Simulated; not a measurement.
# CuHg3: one candidate structure, part 4 of 4

Where does CuHg3 go from the start given, A15 type (Pm-3n, No. 223)?

DFT PBE, scalar-relativistic, plane waves, PAW.

## 8. Variant: ecutwfc 400 eV, basis.precision f64, occupations.method fermi_dirac, occupations.width 0.3, eigensolver.kind davidson

The input, input.yaml:

```yaml
crystal:
  lattice:
    - [4.1617980009, -3.2390503708, 0.0]
    - [4.1617980009, 3.2390503708, 0.0]
    - [0.0, 0.0, 6.6536253432]
  atoms:
    - { symbol: Cu, position: [0.6903580968, 0.3096419032, 0.0411061627] }
    - { symbol: Cu, position: [0.3096419032, 0.6903580968, 0.5411061627] }
    - { symbol: Hg, position: [0.8135581737, 0.5621769345, 0.6652976379] }
    - { symbol: Hg, position: [0.5621769345, 0.8135581737, 0.1652976379] }
    - { symbol: Hg, position: [0.9353167599, 0.0646832401, 0.3776270334] }
    - { symbol: Hg, position: [0.4378230655, 0.1864418263, 0.6652976379] }
    - { symbol: Hg, position: [0.1864418263, 0.4378230655, 0.1652976379] }
    - { symbol: Hg, position: [0.0646832401, 0.9353167599, 0.8776270334] }
basis:
  ecutwfc: "400 eV"
  precision: f64
kpoints:
  mp_grid: { grid: [8, 8, 6] }
hamiltonian:
  xc: pbe
scf:
  occupations: { method: fermi_dirac, width: 0.3 }
  eigensolver: { kind: davidson }
output:
  forces: true
  eigenvalues: true
  stress: true
```

Command:

```console
$ dft run input.yaml --threads 1 --pin off --max-ram 2560MiB --backend cpu --events-out ev --progress --plain --runs-dir out
```

Standard output, cut to the lines that bear on the results:

```text
Warning: basis.ecutwfc = 400 eV is below the records' recommended 420 eV, and the density's cutoff is lower with it unless basis.ecutrho_ratio is high enough to keep the records' density cutoff: compare with a run at a higher cutoff
Warning: RAYON_NUM_THREADS=1 ignored (pool sized by the plan → 1); use --threads N
band count auto-derived: 101 (N_el = 158.0; filled up to band 79; 95 by the electrons, moments and atoms)
[...]
Pseudopotentials: kind: paw
Pseudopotential: Cu, paw, valence charge 19, recommended cutoff 420 eV (normal), Cu.paw
[...]
  atom   2  Cu    -0.00000000     0.01010760    -0.01232965
  atom   3  Hg     0.00382630    -0.01057991     0.00642900
  atom   4  Hg     0.00382630     0.01057991     0.00642900
  atom   5  Hg     0.00000000     0.00463781    -0.00053078
  atom   6  Hg    -0.00382630    -0.01057991     0.00642900
  atom   7  Hg    -0.00382630     0.01057991     0.00642900
  atom   8  Hg    -0.00000000    -0.00463781    -0.00053078
[...]
--- Stress (GPa, compression-positive) ---
        0.311006      -0.000000       0.000000
       -0.000000       0.225059      -0.000000
        0.000000      -0.000000       0.028787
  P = ⅓ Tr σ = 0.1883 GPa (1.883 kbar)
--- Band table (eV; the first three rows and the last of 84) ---
[...]
```

It took 1.9 min on 1 thread of Intel Xeon 6975P-C (Granite Rapids), shared host; peak memory 0.91 GiB.

```csv
run,ending,energy change,pressure (GPa),gap (eV),force (eV/Å),cycles,time
step 7,converged,0,0.0,0.00,0.00,-,7 min
variant,converged,+4.1 meV/atom (σ→0),0.2,0.00,0.02,8,1.9 min
```

Changing the cutoff, arithmetic precision, smearing and solver moves the energy by +4.1 meV/atom (σ→0 values). More than one kind of setting changed, and this run alone doesn't tell their shares apart. The log warns that the cutoff is under what these potentials recommend, so the shift holds truncation error. These settings are too coarse to quote as the system's properties.

## 9. What came out

What follows sums up all 4 parts.

Formation energies count from the elements, computed with the same settings in runs not shown here.

```
candidate                      start  space group at the end  atoms  volume (Å³/atom)  energy above the lowest (meV/atom)  gap on the mesh (eV)  formation energy (eV/atom)
       A'         from a rattle test                  Cmc2_1      8             22.42                                 0.0                  0.00                      +0.154
        A  A15 type (Pm-3n, No. 223)                   Pm-3n      8             21.54                               114.0                  0.00                      +0.268
```

The lowest is A', in Cmc2_1; A follows 114 meV/atom higher. Other structures, not tried here, may lie lower. The lowest formation energy here, +0.15 eV/atom, is positive, so the elements lie lower than the structures tried; another structure of the compound can lie lower. Spin-orbit coupling is left out for Hg.
